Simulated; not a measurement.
# C₂H₄BN with the probe F-: a probe moved round a molecule

Aim: map the energy of C₂H₄BN (SMILES C=C1BN1) with the probe F- over two coordinates, and find its wells, ridges and stiffness.

Computed with an electronic-structure code. Level: RHF/def2-SVPD.

## 1. Where the work starts

SMILES `C=C1BN1`, 8 atoms, charge 0, spin multiplicity 1.

Atoms are counted from 1 here; the program's logs count them from 0.

Bond lengths: C1–C2 1.341 Å, C1–H5 1.097 Å, C1–H6 1.100 Å, C2–B3 1.524 Å, C2–N4 1.422 Å, B3–N4 1.386 Å, B3–H7 1.197 Å, N4–H8 1.021 Å. Angles: C2–C1–H5 119.7°, C2–C1–H6 122.2°, H5–C1–H6 118.1°, C1–C2–B3 165.6°, C1–C2–N4 138.4°, B3–C2–N4 56.0°, C2–B3–N4 58.3°, C2–B3–H7 158.5°, N4–B3–H7 143.1°, C2–N4–B3 65.7°, C2–N4–H8 138.5°, B3–N4–H8 155.8°.

As a file:

```xyz
8
charge 0, multiplicity 1
C    -0.7342    1.2729   -0.1671
C     0.0417    0.1803   -0.1170
B     1.1391   -0.8604   -0.3011
N     0.0470   -1.0915    0.5198
H    -0.4348    2.1253   -0.7902
H    -1.6739    1.3503    0.3991
H     2.1522   -1.3511   -0.7081
H    -0.5371   -1.6259    1.1646
```

This geometry comes from a loose relaxation at PBE in a small basis, which is not shown.

## 2. Relaxing the molecule

input.yaml reads:

```yaml
crystal:
  periodic: [false, false, false]
  atoms:
    - { symbol: C, position_ang: [-0.734232, 1.272897, -0.167096] }
    - { symbol: C, position_ang: [0.041715, 0.180297, -0.116992] }
    - { symbol: B, position_ang: [1.139075, -0.860407, -0.301133] }
    - { symbol: "N", position_ang: [0.047047, -1.091451, 0.519837] }
    - { symbol: H, position_ang: [-0.434817, 2.125298, -0.790208] }
    - { symbol: H, position_ang: [-1.673902, 1.35033, 0.399133] }
    - { symbol: H, position_ang: [2.152169, -1.351051, -0.708126] }
    - { symbol: H, position_ang: [-0.537055, -1.625913, 1.164576] }
basis:
  gaussian: { orbitals: def2-SVPD }
hamiltonian:
  xc: hf
output:
  forces: true
relax:
  f_tol: 0.003
  max_steps: 120
```

On the command line:

```sh
$ dft run input.yaml --threads 1 --pin off --max-ram 2560MiB --backend cpu --events-out ev --progress --plain --runs-dir out
```

Log (excerpt; [...] marks lines left out):

```text
Warning: RAYON_NUM_THREADS=1 ignored (pool sized by the plan → 1); use --threads N
[...]
Functional definition: HF
[...]
1241 factors; integrals over basis functions are off by at most 2.2e-4 eV
[...]
mean field -4272.86984883 eV, -157.0250706891 hartree, gradient 1.2e-5 eV, S^2 0.000000; 0 other end points of the search recorded, 0 dependent functions left out
[...]
reference -4272.86984883 eV, -157.0250706891 hartree; 14, 14 occupied and 98, 98 virtual orbitals, 1241 factors
relax step   1: F+E_penalty+E_count = -4272.86984883 eV  Δ(F+E_penalty+E_count) = +0.000e0 eV  max|allowed force component| = 7.626e-1 eV/Å  Δτ_max = 0.0000 Å  (31 SCF iters, accepted)
[...]
relax step   6: F+E_penalty+E_count = -4272.93794639 eV  Δ(F+E_penalty+E_count) = -1.448e-5 eV  max|allowed force component| = 1.288e-2 eV/Å  Δτ_max = 0.0026 Å  (25 SCF iters, accepted)
[...]
relax step   7: F+E_penalty+E_count = -4272.93795637 eV  Δ(F+E_penalty+E_count) = -9.987e-6 eV  max|allowed force component| = 2.269e-3 eV/Å  Δτ_max = 0.0015 Å  (24 SCF iters, accepted)
1241 factors; integrals over basis functions are off by at most 2.2e-4 eV
mean field -4272.93795637 eV, -157.0275735954 hartree, gradient 1.4e-5 eV, S^2 0.000000; 1 other end points of the search recorded, 0 dependent functions left out
[...]
reference -4272.93795637 eV, -157.0275735954 hartree; 14, 14 occupied and 98, 98 virtual orbitals, 1241 factors
Total energy: -4272.93795637 eV, -157.0275735954 hartree
Atom 0 at    -0.727393     1.255117    -0.162928 Å, force     0.000066    -0.000125     0.000105 eV/Å
Atom 1 at     0.036151     0.176370    -0.112240 Å, force    -0.001790     0.002269    -0.000224 eV/Å
Atom 2 at     1.130045    -0.863981    -0.293663 Å, force    -0.001329    -0.001170     0.000325 eV/Å
Atom 3 at     0.046196    -1.070895     0.509276 Å, force     0.001323     0.000144     0.000323 eV/Å
Atom 4 at    -0.434289     2.094977    -0.775214 Å, force     0.000512     0.000036     0.000579 eV/Å
Atom 5 at    -1.651278     1.328181     0.396571 Å, force    -0.000185    -0.000340    -0.000765 eV/Å
Atom 6 at     2.132892    -1.337303    -0.701845 Å, force     0.000866    -0.000571    -0.000263 eV/Å
Atom 7 at    -0.532324    -1.582466     1.140034 Å, force     0.000539    -0.000244    -0.000081 eV/Å
Dipole moment:     0.015961    -0.370466     0.176337 e Å
```

Wall time 18 s (1 thread of Arm Neoverse V2, shared host); peak memory 0.21 GiB.

Relaxation path:

```tsv
step	energy from step 1 (eV)	largest force component (eV/Å)
1	0.0000	0.7626
2	-0.0625	0.3454
3	-0.0678	0.0639
4	-0.0676	0.1023
5	-0.0681	0.0190
6	-0.0681	0.0129
7	-0.0681	0.0023
```

Bond lengths before and after, largest changes first:

```tsv
bond	before (Å)	after (Å)	change (Å)
C2–N4	1.422	1.394	-0.029
N4–H8	1.021	0.997	-0.024
B3–N4	1.386	1.365	-0.021
C1–C2	1.341	1.323	-0.018
C1–H5	1.097	1.080	-0.018
C1–H6	1.100	1.083	-0.017
B3–H7	1.197	1.182	-0.015
C2–B3	1.524	1.520	-0.003
```

## 3. The part F− alone

input.yaml reads:

```yaml
crystal:
  periodic: [false, false, false]
  atoms:
    - { symbol: F, position_ang: [0.0, 0.0, 0.0] }
total_charge: -1
basis:
  gaussian: { orbitals: def2-SVPD }
hamiltonian:
  xc: hf
```

On the command line:

```sh
$ dft run input.yaml --threads 1 --pin off --max-ram 2560MiB --backend cpu --events-out ev --progress --plain --runs-dir out
```

Log:

```text
Warning: RAYON_NUM_THREADS=1 ignored (pool sized by the plan → 1); use --threads N
Engine: dft, aarch64-unknown-linux-gnu
[... 1 set-up line as earlier in the session ...]
  exchange = exact_x
  correlation = 0
184 factors; their error is unknown
mean field evaluation 1: about -2700.6682 eV, gradient 3.9e1 eV
mean field evaluation 2: about -2701.6895 eV, gradient 3.1e1 eV
mean field evaluation 4: about -2703.0516 eV, gradient 1.2e-1 eV
mean field evaluation 8: about -2703.1861 eV, gradient 1.5e-4 eV
mean field -2703.18607270 eV, -99.3402558863 hartree, gradient 3.6e-6 eV, S^2 0.000000; 0 other end points of the search recorded, 0 dependent functions left out
reference -2703.18607270 eV, -99.3402558863 hartree; 5, 5 occupied and 18, 18 virtual orbitals, 184 factors
Total energy: -2703.18607270 eV, -99.3402558863 hartree
```

Run time: 0.05 s. Hardware: 1 thread of Arm Neoverse V2, shared host; peak memory 0.055 GiB.

## 4. Plan of the scan


- x of the probe's F atom: 19 values from −5.4 to 5.4 Å
- z of the probe's F atom: 11 values from −3.0 to 3.0 Å

Nothing else is relaxed (molecule and probe rigid). Energies count from molecule and probe far apart, each relaxed in its own basis (no counterpoise correction). Points are written as (first, second).

The probe F- moves over a plane: the plane through the molecule's long axis and the normal of its main plane. The molecule is turned into the frame of its main axes, as the inputs below show.

Of the runs on the grid, 2 are shown in the steps below; the others differ only in the two coordinates.

## 5. Grid point (−3.0 Å, −1.8 Å)

input.yaml reads:

```yaml
crystal:
  periodic: [false, false, false]
  atoms:
    - { symbol: C, position_ang: [1.627355, 0.02977, -2.8e-05] }
    - { symbol: C, position_ang: [0.307571, 0.115991, 5.6e-05] }
    - { symbol: B, position_ang: [-1.137842, 0.587827, -2.0e-05] }
    - { symbol: "N", position_ang: [-0.797085, -0.733588, -8.0e-06] }
    - { symbol: H, position_ang: [2.22647, 0.928231, 0.000362] }
    - { symbol: H, position_ang: [2.137718, -0.92494, -0.000514] }
    - { symbol: H, position_ang: [-2.039314, 1.351826, -9.3e-05] }
    - { symbol: H, position_ang: [-0.968923, -1.715789, -0.000186] }
    - { symbol: F, position_ang: [-3.0, 0.0, -1.8] }
total_charge: -1
basis:
  gaussian: { orbitals: def2-SVPD }
hamiltonian:
  xc: hf
output:
  forces: true
```

On the command line:

```sh
$ dft run input.yaml --threads 1 --pin off --max-ram 2560MiB --backend cpu --events-out ev --progress --plain --runs-dir out
```

Log (excerpt; [...] marks lines left out):

```text
Warning: RAYON_NUM_THREADS=1 ignored (pool sized by the plan → 1); use --threads N
[...]
[... 1 set-up line as earlier in the session ...]
[...]
1335 factors; integrals over basis functions are off by at most 9.3e-4 eV
[...]
mean field -6976.52601709 eV, -256.3826022689 hartree, gradient 1.9e-5 eV, S^2 0.000000; 0 other end points of the search recorded, 0 dependent functions left out
[...]
reference -6976.52601709 eV, -256.3826022689 hartree; 19, 19 occupied and 116, 116 virtual orbitals, 1335 factors
Total energy: -6976.52601709 eV, -256.3826022689 hartree
Atom 0 at     1.627355     0.029770    -0.000028 Å, force     0.597018    -0.049842     0.047056 eV/Å
Atom 1 at     0.307571     0.115991     0.000056 Å, force    -0.910332    -0.692422     0.047035 eV/Å
Atom 2 at    -1.137842     0.587827    -0.000020 Å, force    -1.204956     0.100531    -0.826176 eV/Å
Atom 3 at    -0.797085    -0.733588    -0.000008 Å, force     1.203800     0.414448     0.652766 eV/Å
Atom 4 at     2.226470     0.928231     0.000362 Å, force     0.071279     0.035914    -0.021438 eV/Å
Atom 5 at     2.137718    -0.924940    -0.000514 Å, force     0.070482    -0.057377    -0.023032 eV/Å
Atom 6 at    -2.039314     1.351826    -0.000093 Å, force     0.257942     0.070035     0.390241 eV/Å
Atom 7 at    -0.968923    -1.715789    -0.000186 Å, force    -0.110621     0.157911    -0.228019 eV/Å
Atom 8 at    -3.000000     0.000000    -1.800000 Å, force     0.025388     0.020802    -0.038434 eV/Å
Dipole moment:     1.468292    -0.292164     1.133357 e Å
```

It took 2.9 s on 1 thread of Arm Neoverse V2, shared host; peak memory 0.26 GiB.

On the map this point reads −39 kJ/mol.

## 6. Point (−5.4 Å, 2.4 Å)

Changes to input.yaml since step 5:

```diff
@@ -11,3 +11,3 @@
     - { symbol: H, position_ang: [-0.968923, -1.715789, -0.000186] }
-    - { symbol: F, position_ang: [-3.0, 0.0, -1.8] }
+    - { symbol: F, position_ang: [-5.4, 0.0, 2.4] }
 total_charge: -1
```

On the command line:

```sh
$ dft run input.yaml --threads 1 --pin off --max-ram 2560MiB --backend cpu --events-out ev --progress --plain --runs-dir out
```

Log (excerpt; [...] marks lines left out):

```text
Warning: RAYON_NUM_THREADS=1 ignored (pool sized by the plan → 1); use --threads N
[...]
[... 1 set-up line as earlier in the session ...]
[...]
1335 factors; integrals over basis functions are off by at most 9.3e-4 eV
[...]
mean field -6976.27336780 eV, -256.3733175786 hartree, gradient 1.8e-5 eV, S^2 0.000000; 0 other end points of the search recorded, 0 dependent functions left out
[...]
reference -6976.27336780 eV, -256.3733175786 hartree; 19, 19 occupied and 116, 116 virtual orbitals, 1335 factors
Total energy: -6976.27336780 eV, -256.3733175786 hartree
Atom 0 at     1.627355     0.029770    -0.000028 Å, force     0.231154    -0.030625    -0.032158 eV/Å
Atom 1 at     0.307571     0.115991     0.000056 Å, force    -0.374007    -0.265286    -0.020177 eV/Å
Atom 2 at    -1.137842     0.587827    -0.000020 Å, force    -0.382858     0.093842     0.144602 eV/Å
Atom 3 at    -0.797085    -0.733588    -0.000008 Å, force     0.437110     0.206987    -0.116335 eV/Å
Atom 4 at     2.226470     0.928231     0.000362 Å, force     0.022858     0.015792     0.008491 eV/Å
Atom 5 at     2.137718    -0.924940    -0.000514 Å, force     0.024672    -0.023431     0.013184 eV/Å
Atom 6 at    -2.039314     1.351826    -0.000093 Å, force     0.067585    -0.020672    -0.037439 eV/Å
Atom 7 at    -0.968923    -1.715789    -0.000186 Å, force    -0.077905     0.032386     0.077929 eV/Å
Atom 8 at    -5.400000     0.000000     2.400000 Å, force     0.051390    -0.008993    -0.038098 eV/Å
Dipole moment:     3.575923    -0.277963    -1.757142 e Å
```

It took 2.5 s on 1 thread of Arm Neoverse V2, shared host; peak memory 0.24 GiB.

Energy on the map's scale: −14 kJ/mol.

## 7. All points together

171 points were computed, 10 more follow by symmetry, and 28 have no value (skipped by design, atoms too close, or no result). Energies in kJ/mol, from molecule and probe far apart, each relaxed in its own basis (no counterpoise correction); the table lists every other line.

```
z of the probe's F atom (Å) ↓, x of the probe's F atom (Å) →  −5.4  −4.2  −3.0  −1.8  −0.6  0.6  1.8   3.0  4.2  5.4
                                                         3.0   −12   −18   −25   −28   −14   12   23    15    9    7
                                                         2.4   −14   −22   −34   −38    −7   45   53    20    8    7
                                                         1.8   −17   −27   −39    −4   142  234  195    48    6    5
                                                         1.2   −18   −31   −21   294     –  918  683   199    6    4
                                                         0.6   −20   −33    36     –     –    –    –   644   10    2
                                                         0.0   −20   −34    78     –     –    –    –  1024   14    2
                                                        −0.6   −20   −33    36     –     –    –    –   644   10    2
                                                        −1.2   −18   −31   −21   294     –  918  683   199    6    4
                                                        −1.8   −17   −27   −39    −4   142  234  195    48    6    5
                                                        −2.4   −14   −22   −34   −38    −7   45   53    20    8    7
                                                        −3.0   −12   −18   −25   −28   −14   12   23    15    9    7
```

The largest force on an atom (eV/Å) at each point:

| z of the probe's F atom (Å) ↓, x of the probe's F atom (Å) → | −5.4 | −4.2 | −3.0 | −1.8 | −0.6 | 0.6 | 1.8 | 3.0 | 4.2 | 5.4 |
| --- | --- | --- | --- | --- | --- | --- | --- | --- | --- | --- |
| 3.0 | 0.4 | 0.6 | 0.8 | 1.1 | 0.9 | 0.7 | 0.9 | 0.9 | 0.7 | 0.5 |
| 2.4 | 0.5 | 0.7 | 1.1 | 1.9 | 1.9 | 1.5 | 1.5 | 1.2 | 0.8 | 0.6 |
| 1.8 | 0.5 | 0.8 | 1.5 | 4.7 | 7.0 | 6.6 | 4.7 | 1.8 | 1.0 | 0.7 |
| 1.2 | 0.6 | 0.9 | 1.9 | 15.6 | – | 22.9 | 21.2 | 6.3 | 1.2 | 0.8 |
| 0.6 | 0.6 | 0.9 | 2.8 | – | – | – | – | 17.2 | 1.3 | 0.8 |
| 0.0 | 0.6 | 1.0 | 4.1 | – | – | – | – | 23.3 | 1.4 | 0.8 |
| −0.6 | 0.6 | 0.9 | 2.8 | – | – | – | – | 17.2 | 1.3 | 0.8 |
| −1.2 | 0.6 | 0.9 | 1.9 | 15.6 | – | 22.9 | 21.2 | 6.3 | 1.2 | 0.8 |
| −1.8 | 0.5 | 0.8 | 1.5 | 4.7 | 7.0 | 6.6 | 4.7 | 1.8 | 1.0 | 0.7 |
| −2.4 | 0.5 | 0.7 | 1.1 | 1.9 | 1.9 | 1.5 | 1.5 | 1.2 | 0.8 | 0.6 |
| −3.0 | 0.4 | 0.6 | 0.8 | 1.1 | 0.9 | 0.7 | 0.9 | 0.9 | 0.7 | 0.5 |

## 8. Summary of results

| quantity | value |
| --- | --- |
| lowest point | (−3.0 Å, −1.8 Å) [nearest 1 H at 2.45 Å], −39 kJ/mol |
| highest computed point (blank points may lie higher) | (3.0 Å, 0.0 Å), 1062 kJ/mol above the lowest |
| largest force on an atom (eV/Å) | 0.4 at (−5.4 Å, −3.0 Å) to 27.5 at (0.0 Å, 1.2 Å); 1.5 at the lowest point |
| time for the whole task | 11 min on 1 thread, shared host |

**Reading.** The lowest computed point is at (−3.0 Å, −1.8 Å) [nearest 1 H at 2.45 Å], −39 kJ/mol from molecule and probe far apart, each relaxed in its own basis (no counterpoise correction). The grid is coarse, so the true minimum lies between grid points and may sit elsewhere than the lowest one. The highest computed point, (3.0 Å, 0.0 Å) [nearest 2 H at 1.24 Å], lies 1062 kJ/mol above the lowest. Between some neighbouring points the energy changes steeply; a change of electronic state there was not ruled out. Without a counterpoise correction the wells come out somewhat too deep.
